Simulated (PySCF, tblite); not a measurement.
# C6H7BF2O: geometry, infrared bands and NMR shifts

What infrared bands and NMR shifts should C6H7BF2O (`C=C[C@@H]1C[C@H](B(F)F)C1=O`) show?

Programs: tblite 0.8.0 and PySCF 2.14.0, with density-fitted response routines of our own. Each step states its level of theory. These are calculated values for one molecule in the gas phase, unless marked as measured. Atoms count from 0, in the outputs and in this text.

### Step 1. The molecule as given

17 atoms, charge 0, multiplicity 1; geometry from: force field or distance geometry start.

Bonds of the start (Å): C0–C1 1.36, C1–C2 1.48, C2–C3 1.55, C3–C4 1.55, C4–B5 1.57, B5–F6 1.45, B5–F7 1.45, C4–C8 1.51, C8–O9 1.22, C8–C2 1.50, C0–H10 1.07, C0–H11 1.06, C1–H12 1.06, C2–H13 1.09, C3–H14 1.08, C3–H15 1.09, C4–H16 1.10.

### Step 2. Optimising the geometry with GFN2-xTB

What the job is given:

```
{"job": {"kind": "relax", "xc": "GFN2-xTB", "basis": "xTB"}, "charge": 0, "multiplicity": 1}
C      2.857600     0.652900     0.655900
C      1.668000     0.863300     0.023700
C      0.663600    -0.210200     0.215100
C     -0.209700    -0.372500    -1.053500
C     -1.301400    -0.764000    -0.028100
B     -2.762200    -0.405000    -0.484000
F     -3.186300     0.977900    -0.557800
F     -3.773100    -1.403600    -0.210000
C     -0.615200     0.249700     0.855800
O     -0.969100     1.059500     1.701500
H      2.956200    -0.251600     1.226300
H      3.662600     1.345300     0.609300
H      1.515000     1.751900    -0.538000
H      1.015700    -1.155200     0.635700
H      0.072200    -1.176400    -1.711200
H     -0.482100     0.606400    -1.456600
H     -1.118800    -1.756500     0.405000
```

The run is started by

```bash
OMP_NUM_THREADS=1 python probes_run.py task.json out
```

One launch serves the whole session: the jobs run in the order shown.

Log:

```text
step      E/eV     max force
  0    -847.87822    4.253
  1    -848.53538    5.122
  2    -848.93616    1.739
  3    -849.06999    1.655
  4    -849.17393    0.924
  5    -849.24772    0.687
  6    -849.29265    0.626
  7    -849.33386    0.448
  8    -849.35880    0.394
  9    -849.37602    0.316
 10    -849.39115    0.328
 11    -849.40752    0.305
 12    -849.42022    0.246
 13    -849.42776    0.189
 14    -849.43328    0.202
 15    -849.43954    0.188
 16    -849.44615    0.188
 17    -849.45179    0.218
 18    -849.45641    0.213
 19    -849.46119    0.184
 20    -849.46671    0.211
 21    -849.47232    0.195
 22    -849.47720    0.158
 23    -849.48137    0.166
 24    -849.48538    0.160
 25    -849.48987    0.172
 26    -849.49479    0.161
 27    -849.49952    0.157
 28    -849.50341    0.147
 29    -849.50635    0.176
 30    -849.50897    0.158
 31    -849.51217    0.166
 32    -849.51647    0.221
 33    -849.52156    0.201
 34    -849.52589    0.415
 35    -849.53098    0.212
 36    -849.53673    0.198
 37    -849.54697    0.266
 38    -849.55471    0.235
 39    -849.56406    0.250
 40    -849.57287    0.240
 41    -849.56292    0.785
 42    -849.58511    0.196
 43    -849.59040    0.167
 44    -849.60264    0.437
 45    -849.60680    0.149
 46    -849.60955    0.114
 47    -849.61656    0.118
 48    -849.61848    0.144
 49    -849.62030    0.098
 50    -849.62135    0.105
 51    -849.62248    0.083
 52    -849.62391    0.108
 53    -849.62565    0.120
 54    -849.62715    0.135
 55    -849.62838    0.099
 56    -849.62962    0.092
 57    -849.63107    0.092
 58    -849.63256    0.096
 59    -849.63465    0.121
 60    -849.63641    0.102
 61    -849.63756    0.129
 62    -849.63867    0.214
 63    -849.63975    0.156
 64    -849.64157    0.078
 65    -849.64226    0.070
 66    -849.64302    0.056
 67    -849.64336    0.044
 68    -849.64366    0.048
 69    -849.64392    0.046
 70    -849.64416    0.040
 71    -849.64434    0.026
 72    -849.64446    0.032
 73    -849.64459    0.041
 74    -849.64471    0.034
 75    -849.64484    0.032
 76    -849.64499    0.038
 77    -849.64523    0.057
 78    -849.64565    0.084
 79    -849.64632    0.107
 80    -849.64720    0.100
 81    -849.64809    0.100
 82    -849.64902    0.105
 83    -849.64988    0.074
 84    -849.65080    0.071
 85    -849.65174    0.075
 86    -849.65248    0.061
 87    -849.65296    0.070
 88    -849.65333    0.058
 89    -849.65390    0.060
 90    -849.65468    0.082
 91    -849.65538    0.048
 92    -849.65572    0.047
 93    -849.65599    0.044
 94    -849.65623    0.047
 95    -849.65659    0.059
 96    -849.65701    0.067
 97    -849.65745    0.045
 98    -849.65779    0.050
 99    -849.65805    0.039
100    -849.65827    0.033
101    -849.65853    0.043
102    -849.65874    0.030
103    -849.65887    0.026
104    -849.65894    0.021
105    -849.65899    0.018
106    -849.65905    0.021
107    -849.65910    0.015
108    -849.65913    0.011
109    -849.65914    0.009
```

Along the way: (not every step is listed)

```tsv
step	energy from step 0 (eV)	largest force (eV/Å)
0	0.0000	4.2532
1	-0.6572	5.1220
2	-1.0579	1.7387
3	-1.1918	1.6547
4	-1.2957	0.9243
5	-1.3695	0.6871
6	-1.4144	0.6256
7	-1.4556	0.4481
8	-1.4806	0.3941
17	-1.5736	0.2179
26	-1.6166	0.1612
35	-1.6528	0.2122
44	-1.7244	0.4373
53	-1.7474	0.1198
62	-1.7604	0.2143
71	-1.7661	0.0257
80	-1.7690	0.0997
89	-1.7757	0.0597
98	-1.7796	0.0499
104	-1.7807	0.0208
105	-1.7808	0.0177
106	-1.7808	0.0210
107	-1.7809	0.0146
108	-1.7809	0.0115
109	-1.7809	0.0095
```

Distances of close pairs at the start and the end, largest changes first:

```tsv
bond	before (Å)	after (Å)	change (Å)
B5–F7	1.447	1.314	-0.133
B5–F6	1.448	1.318	-0.130
C0–C1	1.363	1.320	-0.043
C8–O9	1.223	1.191	-0.032
C4–C8	1.510	1.535	+0.025
C1–H12	1.062	1.082	+0.019
C2–C8	1.502	1.520	+0.018
C0–H11	1.063	1.076	+0.013
```

The final coordinates are the input of the step that follows.

### Step 3. Harmonic vibrations with GFN2-xTB

What the job is given:

```
{"job": {"kind": "ir", "xc": "GFN2-xTB", "basis": "xTB"}, "charge": 0, "multiplicity": 1}
C      2.545072     1.195800     0.490622
C      1.320292     0.873848     0.117899
C      0.742944    -0.500499     0.220253
C     -0.147595    -0.936364    -0.965123
C     -1.415336    -0.842103    -0.082352
B     -2.422273     0.332495    -0.375202
F     -2.079128     1.391569    -1.080635
F     -3.653017     0.359270     0.083518
C     -0.491525    -0.543918     1.106692
O     -0.683013    -0.426115     2.276261
H      3.230690     0.467641     0.891549
H      2.911949     2.204402     0.411634
H      0.645834     1.621389    -0.277312
H      1.513182    -1.212060     0.522401
H      0.058036    -1.943388    -1.317896
H     -0.134411    -0.248954    -1.807657
H     -1.948699    -1.780983     0.074362
```

Log:

```text
mode    cm-1     km/mol
  1      33.1      0.47
  2      38.8      0.11
  3      63.3      1.25
  4     108.2      3.33
  5     164.3      2.07
  6     188.8      1.36
  7     290.2      1.42
  8     333.2      6.32
  9     408.5      7.00
 10     446.9      9.74
 11     453.3     34.19
 12     521.7     13.57
 13     599.0     22.40
 14     650.6     10.70
 15     692.5      1.87
 16     759.0     15.63
 17     858.4      5.15
 18     898.5     17.88
 19     924.6     42.96
 20     968.7     30.68
 21     995.3    162.51
 22    1022.1     19.89
 23    1028.6     17.18
 24    1048.8    178.38
 25    1078.1      7.55
 26    1084.1     10.87
 27    1156.2     32.80
 28    1178.2      7.31
 29    1186.1     78.07
 30    1225.5     29.55
 31    1249.2     10.82
 32    1270.1    313.32
 33    1298.6     59.21
 34    1303.6    386.69
 35    1409.7      3.78
 36    1470.1      1.42
 37    1704.7     20.74
 38    1859.8    526.37
 39    2970.1     11.52
 40    2975.8      7.02
 41    3027.8     17.59
 42    3033.0     23.40
 43    3069.6     18.35
 44    3104.2     16.64
 45    3134.0     33.69
```

The strongest bands and the atoms that carry them (share of the mass-weighted mode):

```tsv
cm⁻¹	km/mol	atoms
925	43.0	C4 25 %, C3 14 %, C2 13 %
995	162.5	C8 22 %, H16 14 %, C3 13 %, H13 13 %
1049	178.4	H16 31 %, C4 25 %, C8 12 %, C2 11 %
1186	78.1	H16 32 %, H14 19 %, B5 16 %, C4 10 %
1270	313.3	B5 52 %, F6 15 %, C4 14 %
1299	59.2	H12 56 %
1304	386.7	B5 58 %, F7 15 %, C4 10 %
1860	526.4	C8 63 %, O9 36 %
```

### Step 4. NMR shieldings: PBE0/pcSseg-1

The job, as its differences from that of step 3:

```diff
@@ -1,2 +1,2 @@
-{"job": {"kind": "ir", "xc": "GFN2-xTB", "basis": "xTB"}, "charge": 0, "multiplicity": 1}
+{"job": {"kind": "nmr", "xc": "PBE0", "basis": "pcSseg-1"}, "charge": 0, "multiplicity": 1}
 C      2.545072     1.195800     0.490622
```

With the program's defaults for keys left out, this is: GIAO PBE0/pcSseg-1 NMR shielding, non-relativistic, gas phase.

Log:

```text
coarse grid: 15200 points
cycle   1  E = -531.8028468739  dE =  1.587e+00  |g| = 9.692e-01  |ddm| = 3.856e+00
cycle   2  E = -531.3554534548  dE =  4.474e-01  |g| = 1.848e+00  |ddm| = 2.323e+00
cycle   3  E = -531.9624165235  dE = -6.070e-01  |g| = 2.814e-01  |ddm| = 1.797e+00
cycle   4  E = -531.9780568812  dE = -1.564e-02  |g| = 6.990e-02  |ddm| = 2.496e-01
cycle   5  E = -531.9787700568  dE = -7.132e-04  |g| = 2.419e-02  |ddm| = 5.732e-02
cycle   6  E = -531.9788876292  dE = -1.176e-04  |g| = 6.113e-03  |ddm| = 1.898e-02
cycle   7  E = -531.9788949521  dE = -7.323e-06  |g| = 2.481e-03  |ddm| = 5.625e-03
final grid: 150480 points
cycle   8  E = -532.0590493155  dE = -5.684e-05  |g| = 1.447e-02  |ddm| = 3.836e-02
cycle   9  E = -532.0589389276  dE =  1.104e-04  |g| = 2.828e-02  |ddm| = 3.123e-02
cycle  10  E = -532.0590891908  dE = -1.503e-04  |g| = 2.697e-03  |ddm| = 2.207e-02
cycle  11  E = -532.0590906806  dE = -1.490e-06  |g| = 4.244e-04  |ddm| = 2.058e-03
cycle  12  E = -532.0590907102  dE = -2.961e-08  |g| = 2.400e-04  |ddm| = 4.964e-04
cycle  13  E = -532.0590907247  dE = -1.447e-08  |g| = 3.652e-05  |ddm| = 2.314e-04
cycle  14  E = -532.0590907250  dE = -2.801e-10  |g| = 1.410e-05  |ddm| = 4.395e-05
converged SCF energy = -532.0590907250

GIAO shielding tensors (ppm)
atom      isotropic    diamagn.    paramagn.     s11        s22        s33       span
  0 C       61.792     252.630    -190.839    -48.683     74.797    159.261    207.943
  1 C       44.421     254.693    -210.272    -75.856     55.588    153.533    229.389
  2 C      115.583     254.871    -139.288     86.121    119.093    141.536     55.415
  3 C      167.526     250.407     -82.880    145.111    175.337    182.131     37.020
  4 C      134.399     264.183    -129.784     99.574    136.403    167.220     67.646
  5 B       75.102     192.022    -116.920     57.959     80.481     86.866     28.908
  6 F      246.432     470.008    -223.576     72.690    290.905    375.701    303.011
  7 F      237.010     464.502    -227.492     65.985    285.406    359.638    293.653
  8 C      -20.204     250.999    -271.203   -111.348    -40.413     91.150    202.498
  9 O     -327.297     399.553    -726.850   -845.828   -418.927    282.865   1128.693
 10 H       26.293      30.779      -4.486     22.730     25.669     30.482      7.752
 11 H       26.266      28.874      -2.608     23.300     25.192     30.306      7.006
 12 H       25.570      31.967      -6.397     22.954     23.499     30.258      7.305
 13 H       27.892      33.629      -5.736     25.086     27.234     31.358      6.273
 14 H       29.431      30.989      -1.558     25.845     27.042     35.405      9.559
 15 H       29.758      31.414      -1.656     27.192     28.704     33.377      6.185
 16 H       28.245      30.888      -2.643     24.434     27.894     32.406      7.971
```

Wall time 39 s (1 thread of Arm Neoverse V1, shared host); peak memory 0.93 GiB.

Shifts follow as δ = σ(reference) − σ, with reference shieldings (ppm) from runs at the same level and on the same kind of geometry: 1H TMS 31.72, 13C TMS 186.9, 19F CFCl3 170.9, 17O H2O 336.1, 11B BF3·OEt2 100.1. The references are single molecules in the gas phase, so shifts against H2O, NH3, PH3, H3PO4 or CFCl3 are not on the usual liquid scales and can be off by tens of ppm. Atoms listed in one row are averaged.

```tsv
atoms	environment	σ (ppm)	δ (ppm)	δ scaled to CDCl3
C8	ketone carbonyl carbon	-20.2	207.1	200.2
C1	alkene CH	44.4	142.5	137.2
C0	terminal =CH2 carbon	61.8	125.1	120.2
C2	sp3 CH α to a carbonyl	115.6	71.3	67.7
C4	sp3 CH bonded to B, α to a carbonyl	134.4	52.5	49.4
C3	sp3 CH2 in a ring	167.5	19.4	17.0
H12	hydrogen on an alkene CH	25.57	6.15	5.90
H11	hydrogen on a terminal =CH2 carbon	26.27	5.45	5.24
H10	hydrogen on a terminal =CH2 carbon	26.29	5.42	5.22
H13	hydrogen on an sp3 CH α to a carbonyl	27.89	3.82	3.71
H16	hydrogen on an sp3 CH bonded to B, α to a carbonyl	28.24	3.47	3.38
H14	hydrogen on an sp3 CH2 in a ring	29.43	2.29	2.26
H15	hydrogen on an sp3 CH2 in a ring	29.76	1.96	1.95
B5	boron bonded to C, 2 F	75.1	25.0	–
F6, F7	fluorine bonded to B	241.7	-70.8	–
O9	ketone oxygen	-327.3	663.4	–
```

The scaled column applies a straight-line fit of computed shieldings to shifts measured in CDCl3, and one for carbons that bear F (root-mean-square error 0.16 ppm for H, 1.9 ppm for C).

Charges from the same density, by scheme (e):

```tsv
atoms	Mulliken	IAO	Hirshfeld	ESP fit
C0	-0.11	-0.31	-0.09	-0.48
C1	-0.14	-0.13	-0.04	-0.11
C2	-0.35	-0.18	-0.03	-0.09
C3	-0.08	-0.26	-0.07	-0.11
C4	-0.50	-0.38	-0.12	-0.42
B5	0.82	0.74	0.32	0.75
F6, F7	-0.28	-0.31	-0.13	-0.30
C8	0.31	0.41	0.17	0.57
O9	-0.31	-0.37	-0.22	-0.47
```

Mayer bond orders: C0–C1 1.98, C1–C2 0.98, C2–C3 1.00, C3–C4 1.01, C4–B5 0.90, B5–F6 1.11, B5–F7 1.15, C4–C8 0.94, C8–O9 2.08, C8–C2 0.92.

Ring of atoms C2, C3, C4, C8: NICS(0) 7.2, NICS(1) -0.5, NICS(1)zz 0.4 ppm (means of both faces).

### Step 5. Outcome

```
                                                                 quantity                                         value
                                strongest single infrared mode (GFN2-xTB)                         1860 cm⁻¹, 526 km/mol
                                             zero-point energy (GFN2-xTB)                                 76.2 kcal/mol
                                   13C shifts against TMS (PBE0/pcSseg-1)     207.1, 142.5, 125.1, 71.3, 52.5, 19.4 ppm
                                    1H shifts against TMS (PBE0/pcSseg-1)  6.15, 5.45, 5.42, 3.82, 3.47, 2.29, 1.96 ppm
                              11B shifts against BF3·OEt2 (PBE0/pcSseg-1)                                      25.0 ppm
19F shifts against CFCl3 (PBE0/pcSseg-1, means over atoms taken as alike)                                     -70.8 ppm
                                   17O shifts against H2O (PBE0/pcSseg-1)                                     663.4 ppm
```

In words: The optimisation took 109 steps and gained 1.781 eV; among the close pairs (by a distance rule), B5–F7 changed most, from 1.447 to 1.314 Å. All 45 modes are real, so the xTB geometry is a minimum. The strongest single mode, at 1860 cm⁻¹, moves mainly C8 and O9. Unscaled tight-binding wavenumbers are off by several per cent, some by more. Its intensities can rank the bands wrongly. C8 (ketone carbonyl carbon) lies farthest downfield among carbon, at 207.1 ppm; low-lying n→π* states of the double bond to the heteroatom give a large paramagnetic term (-271 ppm). H12 (hydrogen on an alkene CH) lies farthest downfield among hydrogen, at 6.15 ppm; olefinic region. At PBE0/pcSseg-1: The largest span, 1129 ppm, is at O9, where the paramagnetic term is -727 ppm.
